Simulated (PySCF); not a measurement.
# EuBr3: ligand-field states

Aim: compute the ligand-field states of EuBr3.

Programs: PySCF 2.14.0, with routines of our own; each step states its level. All values are computed. Atoms count from 0.

## 1. The starting structure

4 atoms, charge 0, states of the metal's open shell are computed; geometry from: model geometry, bond lengths from ionic radii.

## 2. Ligand-field states: state-averaged CASSCF

What the job is given:

```
{"job": {"kind": "lf", "basis": {"metal": "x2c-TZVPall", "ligand": "x2c-SVPall"}, "nevpt": false, "roots": {"7": 7, "5": 140, "3": 113, "1": 123}}, "charge": 0, "metal": "Eu", "open_shell": "f6"}
Eu     0.000000     0.000000     0.000000
Br     2.627000     0.000000     0.000000
Br    -1.313500     2.275049     0.000000
Br    -1.313500    -2.275049     0.000000
```

With the program's defaults for keys left out, this is: state-averaged CASSCF of the metal f shell, state-interaction spin-orbit coupling.

Started as:

```bash
> OMP_NUM_THREADS=1 python lf_run.py task.json out
```

This one command runs all jobs of the session in turn.

What it wrote:

```text
basis functions 200, electrons 168, active (6e, 7o)
stage 1: DIIS on the effective Fock matrix, level shift 0.30
cycle   1  E = -18649.7903328362  dE = -1.865e+04  max|g| = 1.524e+00
cycle   2  E = -18651.2566317754  dE = -1.466e+00  max|g| = 1.580e+00
cycle   3  E = -18651.7587068209  dE = -5.021e-01  max|g| = 1.142e+00
cycle   4  E = -18648.1168702738  dE =  3.642e+00  max|g| = 2.513e+00
cycle   5  E = -18642.3112157283  dE =  5.806e+00  max|g| = 4.333e+00
cycle   6  E = -18639.1836909444  dE =  3.128e+00  max|g| = 3.880e+00
cycle   7  E = -18638.2574172591  dE =  9.263e-01  max|g| = 4.036e+00
cycle   8  E = -18637.9619675801  dE =  2.954e-01  max|g| = 4.091e+00
cycle   9  E = -18637.9108673747  dE =  5.110e-02  max|g| = 4.101e+00
cycle  10  E = -18638.2702236774  dE = -3.594e-01  max|g| = 4.009e+00
cycle  11  E = -18638.5038228383  dE = -2.336e-01  max|g| = 3.959e+00
cycle  12  E = -18638.2266573346  dE =  2.772e-01  max|g| = 4.035e+00
cycle  13  E = -18642.6470472548  dE = -4.420e+00  max|g| = 3.741e+00
cycle  14  E = -18644.8580426524  dE = -2.211e+00  max|g| = 3.712e+00
cycle  15  E = -18648.9107054537  dE = -4.053e+00  max|g| = 1.870e+00
stage 2: quasi-Newton rotations from the point of smallest gradient
cycle  18  E = -18652.0545696121  dE = -2.959e-01  max|g| = 4.795e-01
cycle  19  E = -18652.1073567322  dE = -5.279e-02  max|g| = 1.369e-01
cycle  20  E = -18652.1262141212  dE = -1.886e-02  max|g| = 1.311e-01
cycle  21  E = -18652.1386173646  dE = -1.240e-02  max|g| = 4.940e-02
cycle  23  E = -18652.1405323564  dE = -1.915e-03  max|g| = 3.401e-02
cycle  24  E = -18652.1414650159  dE = -9.327e-04  max|g| = 1.299e-02
cycle  25  E = -18652.1414775177  dE = -1.250e-05  max|g| = 1.351e-02
cycle  26  E = -18652.1416261745  dE = -1.487e-04  max|g| = 3.278e-03
cycle  28  E = -18652.1416397073  dE = -1.353e-05  max|g| = 1.611e-03
cycle  29  E = -18652.1416444539  dE = -4.747e-06  max|g| = 4.532e-04
cycle  30  E = -18652.1416448910  dE = -4.371e-07  max|g| = 4.018e-04
cycle  31  E = -18652.1416450534  dE = -1.625e-07  max|g| = 2.519e-04
cycle  32  E = -18652.1416451776  dE = -1.241e-07  max|g| = 6.534e-05
cycle  33  E = -18652.1416451843  dE = -6.708e-09  max|g| = 7.048e-05
cycle  34  E = -18652.1416451870  dE = -2.667e-09  max|g| = 5.354e-05
cycle  35  E = -18652.1416451911  dE = -4.133e-09  max|g| = 1.044e-05
cycle  36  E = -18652.1416451913  dE = -1.746e-10  max|g| = 4.879e-06
converged average energy = -18652.1416451913

 mult deg   label        CASSCF/cm-1   NEVPT2/cm-1
   7   1   7A1''               0.0
   7   1   7A2''             116.0
   7   2   7E'               925.8
   7   2   7E''             1211.6
   7   1   7A2'             1397.6
   5   2   5E'             24304.4
   5   2   5E''            24469.4
   5   1   5A1'            24569.7
   5   2   5E''            27756.3
   5   1   5A1'            27763.2
   5   3   5L              27767.5
   5   1   5A1''           27775.5
   5   1   5A2''           27810.4
   5   4   5L              27814.3
   5   1   5A1'            27820.5
   5   2   5E''            27842.8
   5   2   5E'             28044.9
   5   2   5E'             28705.6
   5   1   5A1''           28990.3
   5   1   5A2''           28995.8
   5   2   5E'             29189.4
   5   2   5E''            29262.6
   5   1   5A1'            29279.9
   5   2   5E''            33271.4
   5   2   5E'             33474.1
   5   1   5A2'            33494.1
   5   3   5H              33496.4
   5   2   5E'             33505.4
   5   1   5A2''           33518.7
   5   1   5A1'            37907.1
   5   2   5E''            37937.9
   5   1   5A2''           37978.1
   5   1   5A1''           37982.3
   5   2   5E'             38017.4
   5   1   5A1''           38098.6
   5   1   5A2''           38138.6
   5   2   5E'             38203.0
   5   2   5E''            38269.0
   5   2   5E'             38285.7
   5   1   5A2'            38408.6
   5   1   5A1'            38409.3
   5   2   5E''            38533.5
   5   1   5A2'            38633.8
   5   2   5E''            42927.5
   5   1   5A2'            43176.8
   5   1   5A1'            43177.0
   5   2   5E''            43277.2
   5   2   5E'             43329.9
   5   1   5A1''           43364.3
   5   1   5A2''           43385.8
   5   2   5E'             43414.3
   5   2   5E''            43441.0
   5   1   5A2'            43451.1
   3   1   3A2'            44343.0
   3   2   3E''            44354.0
   3   1   3A2'            45245.4
   3   2   3E''            45248.1
   3   2   3E'             45255.6
   3   1   3A1''           45262.0
   3   1   3A2''           45308.7

spin-orbit levels / cm-1
      0.00  x1  7A1'' 0.35 7A2'' 0.34 7E' 0.17
     93.33  x1  7A1'' 0.41 7A2'' 0.39 7E' 0.14
    609.76  x2  7A1'' 0.28 7A2'' 0.26 7E' 0.24
   1231.09  x1  7E'' 0.39 7A2' 0.23 7E' 0.12
   1252.89  x2  7E' 0.37 7E'' 0.31 7A2' 0.13
   1289.36  x2  7E' 0.27 7A1'' 0.26 7A2'' 0.23
   2041.22  x1  7A1'' 0.55 7E' 0.29 7E'' 0.12
   2099.92  x1  7A2'' 0.51 7E' 0.31 7E'' 0.13
   2145.60  x1  7E' 0.52 7E'' 0.31 7A1'' 0.08
   2161.71  x2  7E' 0.42 7E'' 0.26 7A2' 0.12
   2181.63  x2  7E'' 0.43 7A2' 0.29 7A1'' 0.14
   2916.97  x2  7A2'' 0.31 7A1'' 0.31 7E' 0.28
   3145.47  x1  7E'' 0.34 7A2' 0.31 7A1'' 0.29
   3181.50  x1  7E'' 0.33 7A2' 0.32 7A2'' 0.31
   3224.16  x2  7E'' 0.63 7E' 0.18 7A2'' 0.10
   3291.25  x2  7E' 0.50 7E'' 0.25 7A2' 0.16
   3318.67  x1  7E' 0.63 7A2' 0.25 7E'' 0.05
   3795.22  x2  7A2'' 0.41 7A1'' 0.37 7E' 0.20
   4166.17  x2  7E'' 0.51 7E' 0.19 7A2'' 0.15
   4388.84  x1  7A2' 0.47 7E' 0.37 7A1'' 0.12
   4405.33  x1  7A2' 0.46 7E' 0.36 7A2'' 0.13
   4488.16  x2  7E' 0.37 7A2' 0.30 7E'' 0.25
   4524.02  x2  7E'' 0.53 7E' 0.34 7A2' 0.09
   4533.05  x1  7E'' 0.65 7E' 0.32
   4664.98  x1  7A2'' 0.50 7A1'' 0.47
   4665.26  x1  7A2'' 0.50 7A1'' 0.47
   5240.87  x2  7E' 0.78 7A2'' 0.10 7A1'' 0.09
   5501.88  x2  7E' 0.51 7E'' 0.40 7A2'' 0.04
   5673.06  x1  7E'' 0.49 7E' 0.29 7A2' 0.17
   5676.64  x1  7E'' 0.49 7E' 0.29 7A2' 0.16
```

Run time: 63 s. Hardware: 1 thread of Intel Xeon Platinum 8488C, shared host; peak memory 0.85 GiB.

Warnings kept with the result: spin Hamiltonian not valid, low-lying orbital states.

In short:

```
             quantity      value
spin-orbit constant ζ  1369 cm⁻¹
```

Powder susceptibility:

```
T (K)  χT (cm³ K/mol)  μ(eff)
    2           0.031    0.50
    5           0.077    0.78
   10           0.153    1.11
   20           0.306    1.56
   30           0.452    1.90
   50           0.686    2.34
   75           0.877    2.65
  100           1.005    2.83
  150           1.184    3.08
  200           1.318    3.25
  250           1.428    3.38
  300           1.522    3.49
```

## 3. Ligand-field states: state-averaged CASSCF (cycles 5)

What the job is given:

```
{"job": {"kind": "lf", "basis": {"metal": "x2c-TZVPall", "ligand": "x2c-SVPall"}, "nevpt": false, "roots": {"7": 7, "5": 140, "3": 113, "1": 123}, "max_cycle": 5}, "charge": 0, "metal": "Eu", "open_shell": "f6"}
Eu     0.000000     0.000000     0.000000
Br     2.627000     0.000000     0.000000
Br    -1.313500     2.275049     0.000000
Br    -1.313500    -2.275049     0.000000
```

Method: state-averaged CASSCF of the metal f shell, state-interaction spin-orbit coupling.

What it wrote:

```text
basis functions 200, electrons 168, active (6e, 7o)
stage 1: DIIS on the effective Fock matrix, level shift 0.30
cycle   1  E = -18649.7903328362  dE = -1.865e+04  max|g| = 1.524e+00
cycle   2  E = -18651.2566317754  dE = -1.466e+00  max|g| = 1.580e+00
cycle   3  E = -18651.7587068209  dE = -5.021e-01  max|g| = 1.142e+00
cycle   4  E = -18648.1168702738  dE =  3.642e+00  max|g| = 2.513e+00
cycle   5  E = -18642.3112157283  dE =  5.806e+00  max|g| = 4.333e+00
not converged, last average energy = -18642.3112157283

 mult deg   label        CASSCF/cm-1   NEVPT2/cm-1
   1   1   1A1'                0.0
   3   2   3E''            12367.4
   3   1   3A1''           13287.3
   1   1   1A1''           16551.1
   1   1   1A1'            24630.1
   1   1   1I              25056.0
   1   1   1I              25056.0
   3   1   3A2'            34364.1
   3   2   3E'             35591.3
   1   2   1E'             39055.6
   3   1   3H              57555.8
   3   1   3H              57555.8
   1   1   1I              60510.9
   1   1   1I              60510.9
   5   1   5A1''           61574.2
   3   1   3A1''           67505.2
   3   1   3A2'            67844.4
   1   1   1A2'            70745.6
   5   2   5E''            78303.4
   3   2   3E''            84220.6
   3   2   3E''            84817.5
   3   1   3A2''           85908.6
   1   2   1E''            87832.1
   1   1   1I              88423.8
   1   1   1I              88423.8
   1   1   1A2''           88971.1
   1   1   1A1'            92272.3
   3   1   3K              95004.8
   3   1   3K              95004.9
   1   1   1L              97906.8
   1   1   1L              97906.8
   5   1   5A1'           102011.3
   3   1   3A1'           107834.7
   3   1   3A1'           108661.2
   3   2   3E'            109852.3
   1   1   1A1'           111583.6
   1   2   1E'            112770.8
   3   1   3H             119268.5
   3   1   3H             119268.6
   1   1   1I             122265.7
   1   1   1I             122265.8
   3   1   3A1''          128811.5
   3   1   3A2''          130934.3
   1   1   1A1''          131680.0
   1   1   1A2''          133996.7
   3   1   3H             136975.1
   3   1   3H             136975.1
   1   1   1I             140388.5
   1   1   1I             140388.5
   5   1   5A2''          141568.6
   3   1   3H             146879.9
   3   1   3H             146879.9
   3   1   3A2''          148363.6
   3   1   3A2'           149701.4
   1   1   1I             149822.7
   1   1   1I             149822.8
   1   1   1A1'           150318.4
   1   1   1I             156829.0
   1   1   1I             156829.0
   3   1   3F             158427.5

spin-orbit levels / cm-1
      0.00  x1  1A1' 1.00
  11731.01  x1  3E'' 0.70 3A1'' 0.30
  11977.48  x1  3E'' 0.77 3A1'' 0.23
  11977.49  x1  3E'' 0.77 3A1'' 0.23
  12156.37  x1  3E'' 0.95 1A1'' 0.05
  12359.46  x2  3E'' 1.00
  13682.05  x2  3A1'' 0.76 3E'' 0.23
  13972.41  x1  3A1'' 0.70 3E'' 0.30
  16809.21  x1  1A1'' 0.95 3E'' 0.05
  24494.75  x1  1A1' 0.98
  25042.32  x1  1I 0.99
  25042.34  x1  1I 0.99
  33852.04  x1  3A2' 0.79 3E' 0.21
  33960.96  x2  3A2' 0.82 3E' 0.16
  35633.55  x1  3E' 1.00
  35643.49  x2  3E' 0.99
  35927.60  x1  3E' 0.84 3A2' 0.15
  35927.63  x1  3E' 0.84 3A2' 0.15
  36322.99  x1  3E' 0.77 3A2' 0.21
  39193.17  x1  1E' 0.98
  39193.22  x1  1E' 0.98
  57530.14  x1  3H 0.50 3H 0.50
  57535.10  x1  3H 0.50 3H 0.50
  57549.86  x2  3H 0.50 3H 0.50
  57578.16  x2  3H 0.50 3H 0.50
  60491.01  x2  1I 0.50 1I 0.50
  61561.74  x1  5A1'' 1.00
  61564.90  x2  5A1'' 1.00
  61574.39  x2  5A1'' 1.00
  67483.24  x1  3A1'' 1.00
```

Run time: 28 s. Hardware: 1 thread of Intel Xeon Platinum 8488C, shared host; peak memory 0.85 GiB.

Diagnosis: The run did not converge. Numbers from the part that failed are no properties of the molecule.

## 4. What came out

```
                                                         quantity                               value
            spin-orbit constant ζ (step 2, state-averaged CASSCF)                           1369 cm⁻¹
ground multiplicity, μ(eff) at 300 K (step 2, 3 donors at 2.63 Å)                          7, 3.49 μB
                                                             runs  1 failed, 0 ended on unsound input
```

In words: In step 2, χT goes from 0.03 at 2 K to 1.52 cm³ K/mol at 300 K, as higher levels fill or mix in.
